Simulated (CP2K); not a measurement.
**One shape, several levels: C2H5NSi (SMILES C[SiH2]C#N)**

We compute a comparison of 3 runs (PBE/TZV2P-MOLOPT-PBE-GTH, PBE0/TZV2P-MOLOPT-PBE0-GTH, revPBE-D3(BJ)/TZV2P-MOLOPT-PBE-GTH) of C2H5NSi. 

The calculation is run with CP2K 2026.2.

## 1. The structure to begin with

C2H5NSi has 9 atoms, charge 0, and is taken as a singlet. SMILES: `C[SiH2]C#N`. The coordinates come from a PBE0-D4/def2-TZVP relaxation.

Bond lengths: C1–Si2 1.859 Å, Si2–C3 1.855 Å, C3–N4 1.152 Å, C1–H5 1.092 Å, C1–H6 1.092 Å, C1–H7 1.092 Å, Si2–H8 1.482 Å, Si2–H9 1.482 Å. Some angles: C1–Si2–C3 108.8°, Si2–C3–N4 178.8°, C1–Si2–H8 112.7°, C1–Si2–H9 112.7°, C3–Si2–H8 106.1°, C3–Si2–H9 106.1°, Si2–C1–H5 110.7°, Si2–C1–H6 110.7°, Si2–C1–H7 110.1°, H8–Si2–H9 110.0°.

## 2. The energy at PBE/TZV2P-MOLOPT-PBE-GTH (core potential) (run 1)

molecule.xyz

```xyz
9

C     -0.672000     0.931100    -0.497500
Si    -0.146800    -0.554600     0.488300
C      1.638300    -0.910100     0.129800
N      2.747300    -1.112400    -0.107600
H     -0.554100     0.746100    -1.566800
H     -0.072800     1.803400    -0.229800
H     -1.721900     1.160400    -0.300900
H     -0.893300    -1.779400     0.117000
H     -0.236400    -0.330800     1.950300
```

molecule.inp

```
&GLOBAL
  PROJECT molecule
  RUN_TYPE ENERGY
  PRINT_LEVEL MEDIUM
&END GLOBAL

&FORCE_EVAL
  METHOD QUICKSTEP
  &DFT
    BASIS_SET_FILE_NAME BASIS_MOLOPT_UZH
    POTENTIAL_FILE_NAME POTENTIAL_UZH
    &QS
      METHOD GPW
      EPS_DEFAULT 1.0E-10
    &END QS
    &MGRID
      CUTOFF 400
      REL_CUTOFF 50
      NGRIDS 4
    &END MGRID
    &POISSON
      PERIODIC NONE
      POISSON_SOLVER MULTIPOLE
    &END POISSON
    &SCF
      SCF_GUESS ATOMIC
      EPS_SCF 1.0E-06
      MAX_SCF 40
      &OT
        MINIMIZER DIIS
        PRECONDITIONER FULL_SINGLE_INVERSE
      &END OT
      &OUTER_SCF
        EPS_SCF 1.0E-06
        MAX_SCF 10
      &END OUTER_SCF
    &END SCF
    # exchange and correlation
    &XC
      &XC_FUNCTIONAL PBE
      &END XC_FUNCTIONAL
    &END XC
    # extra output
    &PRINT
      &MOMENTS
        PERIODIC F
        REFERENCE COM
        MAX_MOMENT 1
      &END MOMENTS
      &MO_CUBES
        NLUMO 3
        NHOMO -1
        WRITE_CUBE F
      &END MO_CUBES
      &HIRSHFELD OFF
      &END HIRSHFELD
    &END PRINT
  &END DFT
  &SUBSYS
    &CELL
      ABC 11.5 10.6 10.5
      PERIODIC NONE
    &END CELL
    &TOPOLOGY
      COORD_FILE_NAME molecule.xyz
      COORD_FILE_FORMAT XYZ
      &CENTER_COORDINATES
      &END CENTER_COORDINATES
    &END TOPOLOGY
    &KIND C
      BASIS_SET TZV2P-MOLOPT-PBE-GTH-q4
      POTENTIAL GTH-PBE-q4
    &END KIND
    &KIND Si
      BASIS_SET TZV2P-MOLOPT-PBE-GTH-q4
      POTENTIAL GTH-PBE-q4
    &END KIND
    &KIND N
      BASIS_SET TZV2P-MOLOPT-PBE-GTH-q5
      POTENTIAL GTH-PBE-q5
    &END KIND
    &KIND H
      BASIS_SET TZV2P-MOLOPT-PBE-GTH-q1
      POTENTIAL GTH-PBE-q1
    &END KIND
  &END SUBSYS
&END FORCE_EVAL
```

On the command line:

```sh
$ OMP_NUM_THREADS=1 cp2k.psmp -i molecule.inp > molecule.out 2>&1
```

Standard output:

```text
CP2K| version string:                                       CP2K version 2026.2
[...]
 GLOBAL| Method name                                                        CP2K
[...]
 GLOBAL| Run type                                                         ENERGY
[...]
 DFT| Spin restricted Kohn-Sham (RKS) calculation                            RKS
 DFT| Multiplicity                                                             1
[...]
 DFT| Charge                                                                   0
[...]
 FUNCTIONAL| PBE:
 QS| Method:                                                                 GPW
[...]
 QS| Density cutoff [a.u.]:                                                200.0
[...]
 QS| Relative density cutoff [a.u.]:                                        25.0
[...]
                             - Atoms:                                          9
[...]
                             - Spherical basis functions:                    186
[...]
 Number of electrons:                                                         22
[...]
     1 OT DIIS     0.80E-01    1.3     0.13168128       -25.9703769573 -2.60E+01
[...]
    31 OT DIIS     0.80E-01    1.4     0.00000075       -28.1961920027 -4.10E-10
  *** SCF run converged in    31 steps ***
[...]
  Overlap energy of the core charge distribution:               0.00000858173094
  Self energy of the core charge distribution:                -68.80085788277253
  Core Hamiltonian energy:                                     20.13677004608162
  Hartree energy:                                              29.37100135788193
  Exchange-correlation energy:                                 -8.90311410565746
  Total energy:                                               -28.19619200273551
[...]
 HOMO - LUMO gap [eV] :    6.776708
 ENERGY| Total FORCE_EVAL ( QS ) energy [hartree]            -28.196192002735508
[...]
```

Wall time 45 s (1 thread of Arm Neoverse V2, shared host); peak memory 0.94 GiB.

## 3. The energy at PBE0/TZV2P-MOLOPT-PBE0-GTH (core potential) (run 2)

molecule.xyz is that of step 2.

run.inp

```
&FORCE_EVAL
   METHOD QS
   &DFT
      BASIS_SET_FILE_NAME BASIS_MOLOPT_UZH
      BASIS_SET_FILE_NAME BASIS_ADMM_UZH
      POTENTIAL_FILE_NAME POTENTIAL_UZH
      &QS
         METHOD GPW
         EPS_DEFAULT 1.0E-10
      &END QS
      &MGRID
         CUTOFF 400
         REL_CUTOFF 50
         NGRIDS 4
      &END MGRID
      &POISSON
         PERIODIC NONE
         POISSON_SOLVER MULTIPOLE
      &END POISSON
      &SCF
         SCF_GUESS ATOMIC
         EPS_SCF 1.0E-06
         MAX_SCF 100
         ADDED_MOS 3
         &DIAGONALIZATION
            ALGORITHM STANDARD
         &END DIAGONALIZATION
         &MIXING
            METHOD DIRECT_P_MIXING
            ALPHA 0.4
         &END MIXING
      &END SCF
      &XC
         &XC_FUNCTIONAL
            &PBE
               SCALE_X 0.75
               SCALE_C 1.0
            &END PBE
         &END XC_FUNCTIONAL
         &HF
            FRACTION 0.25
            &SCREENING
               EPS_SCHWARZ 1.0E-09
            &END SCREENING
            &MEMORY
               MAX_MEMORY 1050
            &END MEMORY
         &END HF
      &END XC
      &AUXILIARY_DENSITY_MATRIX_METHOD
         ADMM_TYPE ADMMS
         EXCH_CORRECTION_FUNC PBEX
      &END AUXILIARY_DENSITY_MATRIX_METHOD
      &PRINT
         &MOMENTS
            PERIODIC F
            REFERENCE COM
            MAX_MOMENT 1
         &END MOMENTS
         &MO ON
            ENERGIES T
            OCCUPATION_NUMBERS T
            NDIGITS 6
            &EACH
               QS_SCF 0
            &END EACH
            ADD_LAST NUMERIC
         &END MO
         &HIRSHFELD OFF
         &END HIRSHFELD
      &END PRINT
   &END DFT
   &SUBSYS
      &CELL
         ABC 11.5 10.6 10.5
         PERIODIC NONE
      &END CELL
      &TOPOLOGY
         COORD_FILE_NAME molecule.xyz
         COORD_FILE_FORMAT XYZ
         &CENTER_COORDINATES
         &END CENTER_COORDINATES
      &END TOPOLOGY
      &KIND C
         BASIS_SET ORB TZV2P-MOLOPT-PBE0-GTH-q4
         BASIS_SET AUX_FIT admm-tzp-q4
         POTENTIAL GTH-PBE0-q4
      &END KIND
      &KIND Si
         BASIS_SET ORB TZV2P-MOLOPT-PBE0-GTH-q4
         BASIS_SET AUX_FIT admm-tzp-q4
         POTENTIAL GTH-PBE0-q4
      &END KIND
      &KIND N
         BASIS_SET ORB TZV2P-MOLOPT-PBE0-GTH-q5
         BASIS_SET AUX_FIT admm-tzp-q5
         POTENTIAL GTH-PBE0-q5
      &END KIND
      &KIND H
         BASIS_SET ORB TZV2P-MOLOPT-PBE0-GTH-q1
         BASIS_SET AUX_FIT admm-tzp-q1
         POTENTIAL GTH-PBE0-q1
      &END KIND
   &END SUBSYS
&END FORCE_EVAL

&GLOBAL
   PROJECT run
   RUN_TYPE ENERGY
   PRINT_LEVEL MEDIUM
&END GLOBAL
```

On the command line:

```sh
$ OMP_NUM_THREADS=1 cp2k.psmp -i run.inp > run.out 2>&1
```

Standard output:

```text
CP2K| version string:                                       CP2K version 2026.2
[...]
 GLOBAL| Method name                                                        CP2K
[...]
 GLOBAL| Run type                                                         ENERGY
[...]
 DFT| Spin restricted Kohn-Sham (RKS) calculation                            RKS
 DFT| Multiplicity                                                             1
[...]
 DFT| Charge                                                                   0
[...]
 FUNCTIONAL| PBE:
 QS| Method:                                                                 GPW
[...]
 QS| Density cutoff [a.u.]:                                                200.0
[...]
 QS| Relative density cutoff [a.u.]:                                        25.0
[...]
                             - Atoms:                                          9
[...]
                             - Spherical basis functions:                    186
[...]
 Number of electrons:                                                         22
[...]
     1 P_Mix/Diag. 0.40E+00    4.1     2.49192834       -25.6383279880 -2.56E+01
[...]
  *** SCF run converged in    16 steps ***
[...]
  Overlap energy of the core charge distribution:               0.00000930246451
  Self energy of the core charge distribution:                -68.52109838657179
  Core Hamiltonian energy:                                     20.01521015732890
  Hartree energy:                                              29.19789319029097
  Exchange-correlation energy:                                 -6.85415935780070
  Hartree-Fock Exchange energy:                                -2.03820368540345
  Total energy:                                               -28.20034877969157
[...]
 ENERGY| Total FORCE_EVAL ( QS ) energy [hartree]            -28.200348779691573
[...]
```

It took 46 s on 1 thread of Arm Neoverse V2, shared host; peak memory 1.1 GiB.

## 4. The energy at revPBE-D3(BJ)/TZV2P-MOLOPT-PBE-GTH (core potential) (run 3)

run.inp

```
&GLOBAL
   PROJECT run
   RUN_TYPE ENERGY
   PRINT_LEVEL MEDIUM
&END GLOBAL
&FORCE_EVAL
   METHOD Quickstep
   &DFT
      BASIS_SET_FILE_NAME BASIS_MOLOPT_UZH
      POTENTIAL_FILE_NAME POTENTIAL_UZH
      &QS
         METHOD GPW
         EPS_DEFAULT 1.0E-10
      &END QS
      &MGRID
         CUTOFF 400
         REL_CUTOFF 50
         NGRIDS 4
      &END MGRID
      # cluster boundary conditions
      &POISSON
         PERIODIC NONE
         POISSON_SOLVER MULTIPOLE
      &END POISSON
      # self-consistent field
      &SCF
         SCF_GUESS ATOMIC
         EPS_SCF 1.0E-06
         MAX_SCF 40
         &OT
            MINIMIZER DIIS
            PRECONDITIONER FULL_ALL
         &END OT
         &OUTER_SCF
            EPS_SCF 1.0E-06
            MAX_SCF 5
         &END OUTER_SCF
      &END SCF
      # functional
      &XC
         &XC_FUNCTIONAL
            &PBE
               PARAMETRIZATION REVPBE
            &END PBE
         &END XC_FUNCTIONAL
         &VDW_POTENTIAL
            POTENTIAL_TYPE PAIR_POTENTIAL
            &PAIR_POTENTIAL
               TYPE DFTD3(BJ)
               PARAMETER_FILE_NAME dftd3.dat
               REFERENCE_FUNCTIONAL revPBE
               R_CUTOFF 15
            &END PAIR_POTENTIAL
         &END VDW_POTENTIAL
      &END XC
      # extra output
      &PRINT
         &MOMENTS
            PERIODIC F
            REFERENCE COM
            MAX_MOMENT 1
         &END MOMENTS
         &MO_CUBES
            NLUMO 5
            NHOMO -1
            WRITE_CUBE F
         &END MO_CUBES
         &HIRSHFELD OFF
         &END HIRSHFELD
      &END PRINT
   &END DFT
   &SUBSYS
      &CELL
         ABC 11.5 10.6 10.5
         PERIODIC NONE
      &END CELL
      &COORD
         UNIT bohr
         C     -1.2698960     1.7595240    -0.9401387
         Si    -0.2774118    -1.0480421     0.9227533
         C      3.0959383    -1.7198397     0.2452865
         N      5.1916446    -2.1021313    -0.2033345
         H     -1.0470972     1.4099247    -2.9608229
         H     -0.1375721     3.4079321    -0.4342591
         H     -3.2539194     2.1928382    -0.5686186
         H     -1.6880923    -3.3625787     0.2210980
         H     -0.4467313    -0.6251214     3.6855329
      &END COORD
      &TOPOLOGY
         &CENTER_COORDINATES
         &END CENTER_COORDINATES
      &END TOPOLOGY
      &KIND C
         BASIS_SET TZV2P-MOLOPT-PBE-GTH-q4
         POTENTIAL GTH-PBE-q4
      &END KIND
      &KIND Si
         BASIS_SET TZV2P-MOLOPT-PBE-GTH-q4
         POTENTIAL GTH-PBE-q4
      &END KIND
      &KIND N
         BASIS_SET TZV2P-MOLOPT-PBE-GTH-q5
         POTENTIAL GTH-PBE-q5
      &END KIND
      &KIND H
         BASIS_SET TZV2P-MOLOPT-PBE-GTH-q1
         POTENTIAL GTH-PBE-q1
      &END KIND
   &END SUBSYS
&END FORCE_EVAL
```

On the command line:

```sh
$ OMP_NUM_THREADS=1 cp2k.psmp run.inp > run.out
```

Standard output:

```text
CP2K| version string:                                       CP2K version 2026.2
[...]
 GLOBAL| Method name                                                        CP2K
[...]
 GLOBAL| Run type                                                         ENERGY
[...]
 DFT| Spin restricted Kohn-Sham (RKS) calculation                            RKS
 DFT| Multiplicity                                                             1
[...]
 DFT| Charge                                                                   0
[...]
 FUNCTIONAL| PBE:
[...]
 QS| Method:                                                                 GPW
[...]
 QS| Density cutoff [a.u.]:                                                200.0
[...]
 QS| Relative density cutoff [a.u.]:                                        25.0
[...]
                             - Atoms:                                          9
[...]
                             - Spherical basis functions:                    186
[...]
 Number of electrons:                                                         22
[...]
     1 OT DIIS     0.15E+00    1.3     0.16819450       -26.0302538660 -2.60E+01
[...]
  *** SCF run converged in     9 steps ***
[...]
  Overlap energy of the core charge distribution:               0.00000858172915
  Self energy of the core charge distribution:                -68.80085788277253
  Core Hamiltonian energy:                                     20.18454321572320
  Hartree energy:                                              29.33904165378966
  Exchange-correlation energy:                                 -8.97163751392681
  Dispersion energy:                                           -0.01587190472884
  Total energy:                                               -28.26477385018618
[...]
 HOMO - LUMO gap [eV] :    6.811107
 ENERGY| Total FORCE_EVAL ( QS ) energy [hartree]            -28.264773850186177
[...]
```

It took 72 s on 1 thread of Arm Neoverse V2, shared host; peak memory 0.95 GiB.

## 5. All runs side by side

```csv
run,level,core potential,iteration cap,energy (Eh),dipole moment (D),HOMO energy (eV),LUMO energy (eV),wall time
1,PBE/TZV2P-MOLOPT-PBE-GTH (core potential),GTH-PBE,40,-28.196192,3.98,-8.20,-1.42,45 s
2,PBE0/TZV2P-MOLOPT-PBE0-GTH (core potential),GTH-PBE0,100,-28.200349,4.07,-9.52,-0.49,46 s
3,revPBE-D3(BJ)/TZV2P-MOLOPT-PBE-GTH (core potential),GTH-PBE,40,-28.264774,3.96,-8.16,-1.35,72 s
```

## 6. Summary of results

| quantity | value |
| --- | --- |
| run 3: total energy | -28.26477 Eh |
| run 3: dipole moment | 3.96 D |
| run 3: HOMO energy | -8.16 eV |
| run 3: LUMO energy | -1.35 eV |
| run 3: HOMO–LUMO gap | 6.81 eV |
| run 3: dispersion energy | -41.67 kJ/mol |

**Reading.** The dipole moment (its size) runs from 3.96 D (revPBE-D3(BJ)/TZV2P-MOLOPT-PBE-GTH) to 4.07 D (PBE0/TZV2P-MOLOPT-PBE0-GTH). The two ends differ in method and basis. The HOMO–LUMO gap runs from 6.78 eV (PBE/TZV2P-MOLOPT-PBE-GTH) to 9.04 eV (PBE0/TZV2P-MOLOPT-PBE0-GTH). Totals of different functionals can't be ranked against each other. All runs together took 2.7 min, the longest 72 s.
